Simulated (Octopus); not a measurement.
# TaHClO2F (SMILES [O]=[Ta]([OH])([F])[Cl]): a chain of runs

We compute energy and gradient (PZ81 LDA), then the polarisability (PZ81 LDA) of TaHClO2F. 

The results are computed with Octopus 16.4.

6 further runs of the same task are left out: 6 set aside as unsound or not needed.

### Step 1. The structure to begin with

The species is TaHClO2F (6 atoms), meant as a singlet with charge 0. As SMILES, `[O]=[Ta]([OH])([F])[Cl]`. The shape is that of a PBE0-D4/def2-TZVP optimisation. This is one conformer, not always the lowest.

Bond lengths: O1–Ta2 1.709 Å, Ta2–O3 1.890 Å, Ta2–F4 1.873 Å, Ta2–Cl5 2.301 Å, O3–H6 0.959 Å. Angles: O1–Ta2–O3 105.5°, O1–Ta2–F4 108.7°, O1–Ta2–Cl5 109.4°, O3–Ta2–F4 111.2°, O3–Ta2–Cl5 111.3°, F4–Ta2–Cl5 110.5°, Ta2–O3–H6 131.7°.

### Step 2. Energy and forces at PZ81 LDA (scalar, in the pseudopotentials, pseudodojo_lda potentials, box margin 4 angstrom, extra states 0, grid spacing 0.19 angstrom, mix field default) (run 1)

Input file geometry.xyz:

```xyz
6

O     -1.840333    -0.370917     0.676817
Ta    -0.405533     0.016883    -0.166183
O      1.007867    -0.518617     0.968417
F     -0.379833    -0.937117    -1.777383
Cl    -0.342033     2.281983    -0.567683
H      1.959867    -0.472217     0.866017
```

Run with:

```sh
$ OMP_NUM_THREADS=1 octopus > gs.log
```

Output:

```text
Version                : 16.4
************************** Calculation Mode **************************
Input: [CalculationMode = gs]
Input: [SpinComponents = unpolarized]
******************************* Space ********************************
Octopus will run in 3 dimension(s).
Octopus will treat the system as periodic in 0 dimension(s).
Input: [AllElectronType = no]
Input: [PseudopotentialSet = pseudodojo_lda]
Reading Coordinates from geometry.xyz
****************************** Species *******************************
  Species 'O'
    type             : pseudopotential
    file format      : UPF2
    valence charge   : 6.0
    atomic number    :   8
    form on file     : kleinman-bylander
    lmax             : 2
    llocal           : -1
    projectors per l : 2
    total projectors : 6
    application form : kleinman-bylander
    orbitals         :  4
    bound orbitals   :  4
  Species 'Ta'
    type             : pseudopotential
    file format      : UPF2
    valence charge   : 13.0
    atomic number    :  73
    form on file     : kleinman-bylander
    lmax             : 3
    llocal           : -1
    projectors per l : 2
    total projectors : 8
    application form : kleinman-bylander
    orbitals         : 10
    bound orbitals   : 10
  Species 'F'
    type             : pseudopotential
    file format      : UPF2
    valence charge   : 7.0
    atomic number    :   9
    form on file     : kleinman-bylander
    lmax             : 2
    llocal           : -1
    projectors per l : 2
    total projectors : 6
    application form : kleinman-bylander
    orbitals         :  4
    bound orbitals   :  4
  Species 'Cl'
    type             : pseudopotential
    file format      : UPF2
    valence charge   : 7.0
    atomic number    :  17
    form on file     : kleinman-bylander
    lmax             : 2
    llocal           : -1
    projectors per l : 2
    total projectors : 6
    application form : kleinman-bylander
    orbitals         :  4
    bound orbitals   :  4
  Species 'H'
    type             : pseudopotential
    file format      : UPF2
    valence charge   : 1.0
    atomic number    :   1
    form on file     : kleinman-bylander
    lmax             : 1
    llocal           : -1
    projectors per l : 2
    total projectors : 4
    application form : kleinman-bylander
    orbitals         :  1
    bound orbitals   :  1
***************************** Symmetries *****************************
Symmetry elements :
Symmetry group    : C1
Input: [CurvMethod = curv_affine]
Input: [DerivativesStencil = stencil_star]
Input: [SmearingFunction = semiconducting]
Input: [SymmetrizeDensity = no]
******************************* States *******************************
Total electronic charge  =       40.000
Number of states         =       20
States block-size        =        4
************************** Parallelization ***************************
Info: Octopus will run in *serial*
******************************** Grid ********************************
Simulation Box:
  Type = minimum
  Radius  [A] =   4.000
Main mesh:
  Spacing [A] = ( 0.190, 0.190, 0.190)    volume/point [A^3] =      0.00686
  # inner mesh =      95601
  # total mesh =     136268
  Grid Cutoff [eV] =  1041.634699    Grid Cutoff [Ry] =    76.558745
Input: [StatesPack = yes]
** Warning:
**   Unknown XC functional for species 'O'
** Warning:
**   Unknown XC functional for species 'F'
** Warning:
**   The XCFunctional that you selected does not match the one used
**   to generate the pseudopotentials.
Input: [StatesOrthogonalization = cholesky_serial]
**************************** Theory Level ****************************
Input: [TheoryLevel = kohn_sham]
Exchange-correlation:
  Exchange
    Slater exchange (LDA)
  Correlation
    Perdew & Zunger (Modified) (LDA)
****************************** Hartree *******************************
Input: [DressedOrbitals = no]
The chosen Poisson solver is 'interpolating scaling functions'
Input: [FilterPotentials = filter_TS]
Info: Pseudopotential for O
  Radii for localized parts:
    local part     =  1.1 A
    non-local part =  1.2 A
    orbitals       =  3.8 A
Info: Pseudopotential for Ta
  Radii for localized parts:
    local part     =  1.5 A
    non-local part =  1.8 A
    orbitals       =  5.7 A
Info: Pseudopotential for F
  Radii for localized parts:
    local part     =  1.2 A
    non-local part =  1.3 A
    orbitals       =  3.5 A
Info: Pseudopotential for Cl
  Radii for localized parts:
    local part     =  1.2 A
    non-local part =  1.4 A
    orbitals       =  4.2 A
Info: Pseudopotential for H
  Radii for localized parts:
    local part     =  1.1 A
    non-local part =  0.8 A
    orbitals       =  4.6 A
Input: [RelativisticCorrection = non_relativistic]
Input: [DFTULevel = dft_u_none]
Input: [MagneticConstrain = 0]
****************** Approximate memory requirements *******************
Mesh
  global  :       1.0 MiB
  local   :       4.2 MiB
  total   :       5.2 MiB
States
  real    :      20.8 MiB (par_kpoints + par_states + par_domains)
  complex :      41.6 MiB (par_kpoints + par_states + par_domains)
Info: Generating external potential
      done.
Input: [InteractionTiming = timing_exact]
Info: Octopus initialization completed.
Info: Starting calculation mode.
Info: Allocating ground state wave-functions
      Block       1 contains       4 states:       1 -       4
      Block       2 contains       4 states:       5 -       8
      Block       3 contains       4 states:       9 -      12
      Block       4 contains       4 states:      13 -      16
      Block       5 contains       4 states:      17 -      20
Info: Ground-state allocation done.
Info: Could not find 'restart/gs' directory for restart.
Info: No restart information will be read.
** Warning:
**   Unable to read wavefunctions.
**   Starting from scratch!
**************************** Eigensolver *****************************
Input: [Eigensolver = cg]
Input: [Preconditioner = pre_filter]
Input: [PreconditionerFilterFactor = 0.5000]
Input: [SubspaceDiagonalization = standard]
Input: [MixField = potential] (what to mix during SCF cycles)
Input: [MixingScheme = broyden]
Info: Mixing uses    4 steps and restarts after   20 steps.
Input: [LCAOStart = lcao_states]
Input: [LCAOScaleFactor = 1.000]
Input: [LCAOMaximumOrbitalRadius = 10.58 A]
Info: Double-precision storage for     7 extra orbitals will be allocated.
Info: Unnormalized total charge =     39.997798
Info: Renormalized total charge =     40.000000
Info: Setting up Hamiltonian.
Info: Performing initial LCAO calculation with     27 orbitals.
Info: Getting Hamiltonian matrix elements.
Eigenvalues [eV]
 #st  Spin   Eigenvalue      Occupation
   1   --   -73.836874       2.000000
   2   --   -41.399298       2.000000
   3   --   -40.780148       2.000000
   4   --   -40.488945       2.000000
   5   --   -31.542614       2.000000
   6   --   -28.485598       2.000000
   7   --   -26.448568       2.000000
   8   --   -21.715448       2.000000
   9   --   -16.315909       2.000000
  10   --   -14.310689       2.000000
  11   --   -13.691338       2.000000
  12   --   -13.561263       2.000000
  13   --   -13.387503       2.000000
  14   --   -12.798382       2.000000
  15   --   -12.701334       2.000000
  16   --   -12.382506       2.000000
  17   --   -12.190062       2.000000
  18   --   -10.573369       2.000000
  19   --    -9.580768       2.000000
  20   --    -9.519748       2.000000
Info: Ground-state restart information will be written to 'restart/gs'.
Info: SCF using real wavefunctions.
Info: Starting SCF iteration.
*********************** SCF CYCLE ITER #    1 ************************
 etot  = -3.94342029E+03 abs_ev   =  6.24E+00 rel_ev   =  6.80E-03
 ediff =        1.45E+02 abs_dens =  5.91E+00 rel_dens =  1.48E-01
Converged eigenvectors: 0
#  State  Eigenvalue [eV]  Occupation    Error
      1      -73.844561    2.000000   ( 5.6E-03)
      2      -41.457682    2.000000   ( 2.4E-02)
      3      -40.806684    2.000000   ( 1.6E-02)
      4      -40.510946    2.000000   ( 1.0E-02)
      5      -31.584550    2.000000   ( 1.7E-02)
      6      -28.886417    2.000000   ( 5.2E-02)
      7      -26.541557    2.000000   ( 2.9E-02)
      8      -21.761125    2.000000   ( 1.8E-02)
  [output of 3 eigenvalues skipped: maximum error = 7.0E-02]
     12      -13.681780    2.000000   ( 3.4E-02)
     13      -13.598855    2.000000   ( 3.6E-02)
     14      -13.014652    2.000000   ( 3.5E-02)
     15      -12.873087    2.000000   ( 3.3E-02)
     16      -12.572802    2.000000   ( 3.3E-02)
     17      -12.361053    2.000000   ( 2.9E-02)
     18      -10.744862    2.000000   ( 2.6E-02)
     19       -9.677071    2.000000   ( 2.3E-02)
     20       -9.607167    2.000000   ( 2.1E-02)
                                                                     ^
*********************** SCF CYCLE ITER #    2 ************************
 etot  = -3.88928204E+03 abs_ev   =  4.00E+01 rel_ev   =  4.55E-02
 ediff =        1.99E+00 abs_dens =  3.77E+00 rel_dens =  9.42E-02
Converged eigenvectors: 0
#  State  Eigenvalue [eV]  Occupation    Error
      1      -76.420480    2.000000   ( 7.4E-03)
      2      -43.248724    2.000000   ( 2.7E-02)
      3      -43.005454    2.000000   ( 2.4E-02)
      4      -42.853642    2.000000   ( 1.5E-02)
      5      -30.008499    2.000000   ( 2.0E-02)
      6      -26.337651    2.000000   ( 1.8E-02)
      7      -22.674135    2.000000   ( 3.4E-02)
      8      -21.744213    2.000000   ( 9.3E-03)
  [output of 3 eigenvalues skipped: maximum error = 4.0E-02]
     12      -12.282603    2.000000   ( 3.0E-02)
     13      -11.333934    2.000000   ( 5.4E-02)
     14      -11.073860    2.000000   ( 6.4E-02)
     15      -10.688870    2.000000   ( 6.7E-02)
     16      -10.087983    2.000000   ( 3.2E-02)
     17       -9.630822    2.000000   ( 2.2E-02)
     18       -9.303369    2.000000   ( 6.0E-02)
     19       -8.908790    2.000000   ( 4.8E-02)
     20       -8.742310    2.000000   ( 3.5E-02)
                                                                     ^
[eigenvalue tables of the cycles between left out]
*********************** SCF CYCLE ITER #    3 ************************
 etot  = -3.84748965E+03 abs_ev   =  1.96E+01 rel_ev   =  2.28E-02
 ediff =        1.54E+00 abs_dens =  6.17E-01 rel_dens =  1.54E-02
*********************** SCF CYCLE ITER #    4 ************************
 etot  = -3.81415567E+03 abs_ev   =  1.75E+01 rel_ev   =  2.08E-02
 ediff =        1.23E+00 abs_dens =  3.78E-01 rel_dens =  9.44E-03
*********************** SCF CYCLE ITER #    5 ************************
 etot  = -3.80592730E+03 abs_ev   =  5.80E+00 rel_ev   =  6.95E-03
 ediff =        3.02E-01 abs_dens =  2.12E-01 rel_dens =  5.30E-03
*********************** SCF CYCLE ITER #    6 ************************
 etot  = -3.80879818E+03 abs_ev   =  6.57E-01 rel_ev   =  7.87E-04
 ediff =        1.06E-01 abs_dens =  7.16E-02 rel_dens =  1.79E-03
*********************** SCF CYCLE ITER #    7 ************************
 etot  = -3.80793886E+03 abs_ev   =  8.81E-01 rel_ev   =  1.06E-03
 ediff =        3.16E-02 abs_dens =  1.46E-02 rel_dens =  3.65E-04
*********************** SCF CYCLE ITER #    8 ************************
 etot  = -3.80785522E+03 abs_ev   =  6.21E-02 rel_ev   =  7.45E-05
 ediff =        3.07E-03 abs_dens =  1.11E-02 rel_dens =  2.76E-04
*********************** SCF CYCLE ITER #    9 ************************
 etot  = -3.80802661E+03 abs_ev   =  8.85E-02 rel_ev   =  1.06E-04
 ediff =        6.30E-03 abs_dens =  2.36E-03 rel_dens =  5.90E-05
*********************** SCF CYCLE ITER #   10 ************************
 etot  = -3.80799873E+03 abs_ev   =  1.16E-02 rel_ev   =  1.40E-05
 ediff =        1.02E-03 abs_dens =  1.21E-03 rel_dens =  3.02E-05
*********************** SCF CYCLE ITER #   11 ************************
 etot  = -3.80801385E+03 abs_ev   =  1.82E-02 rel_ev   =  2.18E-05
 ediff =        5.56E-04 abs_dens =  4.56E-04 rel_dens =  1.14E-05
*********************** SCF CYCLE ITER #   12 ************************
 etot  = -3.80801659E+03 abs_ev   =  2.14E-03 rel_ev   =  2.57E-06
 ediff =        1.01E-04 abs_dens =  2.13E-04 rel_dens =  5.33E-06
*********************** SCF CYCLE ITER #   13 ************************
 etot  = -3.80801593E+03 abs_ev   =  1.20E-04 rel_ev   =  1.43E-07
 ediff =        2.44E-05 abs_dens =  5.96E-05 rel_dens =  1.49E-06
*********************** SCF CYCLE ITER #   14 ************************
 etot  = -3.80801579E+03 abs_ev   =  1.86E-04 rel_ev   =  2.23E-07
 ediff =        5.08E-06 abs_dens =  2.55E-05 rel_dens =  6.39E-07
*********************** SCF CYCLE ITER #   15 ************************
 etot  = -3.80801575E+03 abs_ev   =  1.69E-04 rel_ev   =  2.02E-07
 ediff =        1.45E-06 abs_dens =  1.67E-05 rel_dens =  4.18E-07
*********************** SCF CYCLE ITER #   16 ************************
 etot  = -3.80801577E+03 abs_ev   =  3.90E-05 rel_ev   =  4.67E-08
 ediff =        6.57E-07 abs_dens =  4.33E-06 rel_dens =  1.08E-07
*********************** SCF CYCLE ITER #   17 ************************
 etot  = -3.80801582E+03 abs_ev   =  2.75E-05 rel_ev   =  3.30E-08
 ediff =        1.85E-06 abs_dens =  2.29E-06 rel_dens =  5.73E-08
Converged eigenvectors: 0
#  State  Eigenvalue [eV]  Occupation    Error
      1      -74.489924    2.000000   ( 2.3E-07)
      2      -41.366965    2.000000   ( 9.9E-08)
      3      -41.249644    2.000000   ( 1.9E-07)
      4      -41.132730    2.000000   ( 1.5E-07)
      5      -28.822244    2.000000   ( 8.1E-08)
      6      -25.233246    2.000000   ( 3.0E-07)
      7      -22.173360    2.000000   ( 4.3E-07)
      8      -20.843492    2.000000   ( 1.9E-08)
  [output of 3 eigenvalues skipped: maximum error = 2.0E-07]
     12      -11.217709    2.000000   ( 1.7E-08)
     13      -10.358829    2.000000   ( 5.8E-08)
     14      -10.137428    2.000000   ( 3.9E-08)
     15       -9.757039    2.000000   ( 6.7E-08)
     16       -9.294530    2.000000   ( 7.2E-08)
     17       -8.837973    2.000000   ( 3.5E-08)
     18       -8.742072    2.000000   ( 7.2E-08)
     19       -8.379113    2.000000   ( 4.8E-08)
     20       -8.208419    2.000000   ( 1.4E-07)
                                                                     ^
*********************** SCF CYCLE ITER #   18 ************************
 etot  = -3.80801581E+03 abs_ev   =  3.75E-06 rel_ev   =  4.49E-09
 ediff =        1.99E-07 abs_dens =  5.21E-07 rel_dens =  1.30E-08
Converged eigenvectors: 0
#  State  Eigenvalue [eV]  Occupation    Error
      1      -74.489924    2.000000   ( 2.7E-08)
      2      -41.366965    2.000000   ( 9.4E-09)
      3      -41.249644    2.000000   ( 9.1E-09)
      4      -41.132730    2.000000   ( 1.6E-08)
      5      -28.822244    2.000000   ( 8.8E-09)
      6      -25.233246    2.000000   ( 5.0E-08)
      7      -22.173359    2.000000   ( 1.2E-07)
      8      -20.843493    2.000000   ( 9.2E-09)
  [output of 3 eigenvalues skipped: maximum error = 4.6E-08]
     12      -11.217709    2.000000   ( 9.0E-09)
     13      -10.358829    2.000000   ( 1.9E-08)
     14      -10.137428    2.000000   ( 1.2E-08)
     15       -9.757039    2.000000   ( 1.6E-08)
     16       -9.294530    2.000000   ( 2.7E-08)
     17       -8.837973    2.000000   ( 2.2E-08)
     18       -8.742071    2.000000   ( 1.5E-08)
     19       -8.379112    2.000000   ( 1.1E-08)
     20       -8.208419    2.000000   ( 7.4E-08)
                                                                     ^
Info: SCF converged in   18 iterations
** Warning:
**   Some of the states are not fully converged!
Info: Number of matrix-vector products:       5577
Octopus emitted 5 warnings.
```

Wall time 37 s (1 thread of AMD EPYC 7R43 (Zen 3), shared host); peak memory 0.13 GiB.

(Part 1 of 2 ends here.)
